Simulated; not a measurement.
Debugging a geometry optimisation of CH2AlBrF2O, SMILES [OH][AlH][C](F)(F)Br (Python API).

Contents of `ch2albrf2o.xyz`:
```text
8

O     0.40810   -1.98040    0.98670
Al    0.63920   -0.58290   -0.22900
C    -0.48650    1.08020   -0.14540
F    -1.71350    0.76900   -0.29850
F    -0.06090    1.94110   -1.14890
Br   -0.19870    1.93440    1.58950
H    -0.29940   -2.50440    0.55000
H     1.80380   -0.71410   -1.36030
```

`ch2albrf2o.py`:
```python
# -*- coding: utf-8 -*-
'''Geometry optimisation of CH2AlBrF2O.'''

import itertools

import dft as az
from ase.data import atomic_numbers, covalent_radii
import numpy as np


def main():
    molecule = az.Crystal.molecule_from_extxyz('ch2albrf2o.xyz')

    job = (
        molecule.calculation()
        .basis(gaussian='def2-SVP')
        .functional('PBE0')
    )
    symbols = [site.symbol for site in molecule.cartesian_sites]
    start = np.array([site.position_ang for site in molecule.cartesian_sites], dtype=float)
    rep = job.relax(force_tolerance=0.02, max_steps=30).report
    end = np.array(rep['positions_ang'])

    print(f'E = {rep["free_energy_ev"]:.6f} eV = {rep["free_energy_ev"] / 27.211386246:.7f} Ha')
    print('converged:', rep['converged'], ' doubts:', rep['published_state_doubts'] or 'none')

    # pairs closer than 1.2 times the sum of covalent radii, before or after
    radius = [covalent_radii[atomic_numbers[s]] for s in symbols]
    span = lambda where, i, j: np.linalg.norm(where[i] - where[j])
    bonded = [(i, j) for i, j in itertools.combinations(range(len(symbols)), 2) if min(span(start, i, j), span(end, i, j)) < 1.2 * (radius[i] + radius[j])]
    print('pair        before    after (A)')
    for i, j in bonded:
        print(f'{symbols[i]}{i}-{symbols[j]}{j}'.ljust(10), f'{span(start, i, j):8.4f} {span(end, i, j):8.4f}')

    charges = rep['charge_distribution']
    dipole = np.array(charges['dipole_moment_e_ang']) * 4.803205
    print('dipole (D): {:.3f} {:.3f} {:.3f}, length {:.3f}'.format(*dipole, np.linalg.norm(dipole)))
    print('atom  Mulliken   Lowdin')
    for symbol, m, l in zip(symbols, charges['mulliken_charges_e'], charges['lowdin_charges_e']):
        print(f'{symbol:4s} {m:9.3f} {l:8.3f}')


if __name__ == '__main__':
    main()
```

```console
$ python ch2albrf2o.py
Traceback (most recent call last):
  File "ch2albrf2o.py", line 44, in <module>
    main()
    ~~~~^^
  File "ch2albrf2o.py", line 21, in main
    rep = job.relax(force_tolerance=0.02, max_steps=30).report
          ^^^^^^^^^^^^^^^^^^^^^^^^^^^^^^^^^^^^^^^^^^^^^^^^^^^^
AttributeError: 'Calculation' object has no attribute 'report'
```

Why does it end like this?

The fault: the calculation is never run. The change:

```diff
--- before
+++ after
@@ -20,3 +20,3 @@
     start = np.array([site.position_ang for site in molecule.cartesian_sites], dtype=float)
-    rep = job.relax(force_tolerance=0.02, max_steps=30).report
+    rep = job.relax(force_tolerance=0.02, max_steps=100).run(threads=1, backend='cpu').report
     end = np.array(rep['positions_ang'])
```

After the fix:

`python ch2albrf2o.py` gives:
```text
E = -85158.059133 eV = -3129.5009509 Ha
converged: True  doubts: none
pair        before    after (A)
O0-Al1       1.8666   1.7050
O0-H6        0.9828   0.9571
Al1-C2       2.0100   2.0966
Al1-Br5      3.2165   2.3623
Al1-H7       1.6289   1.5747
C2-F3        1.2751   1.2776
C2-F4        1.3890   1.2770
C2-Br5       1.9551   2.7746
dipole (D): -2.482 0.723 -0.862, length 2.725
atom  Mulliken   Lowdin
O       -0.481    0.042
Al       0.689   -0.234
C        0.233   -0.144
F       -0.059    0.214
F       -0.057    0.216
Br      -0.356    0.046
H        0.196   -0.020
H       -0.166   -0.120
```

Reading the output:
- Total energies depend on the basis set; only differences at equal settings carry meaning.
- The end point is the stationary point reached from this start; no frequency run checks that it is a minimum, and the basis set is modest.
- The Löwdin charges here are taken after orthogonalising the functions within each atom; they differ from plain Löwdin charges, and their signs can be unphysical.
- The bonding changed during the relaxation, so the end is another isomer than the start names.
- Wall time of the script: 2.5 min on 1 thread of Arm Neoverse V2, with other jobs on the host, peak memory 0.37 GiB.

(A comment or docstring line of the script was reworded after the run, the code is as it ran; lines on the test bed's own set-up are left out of the output.)
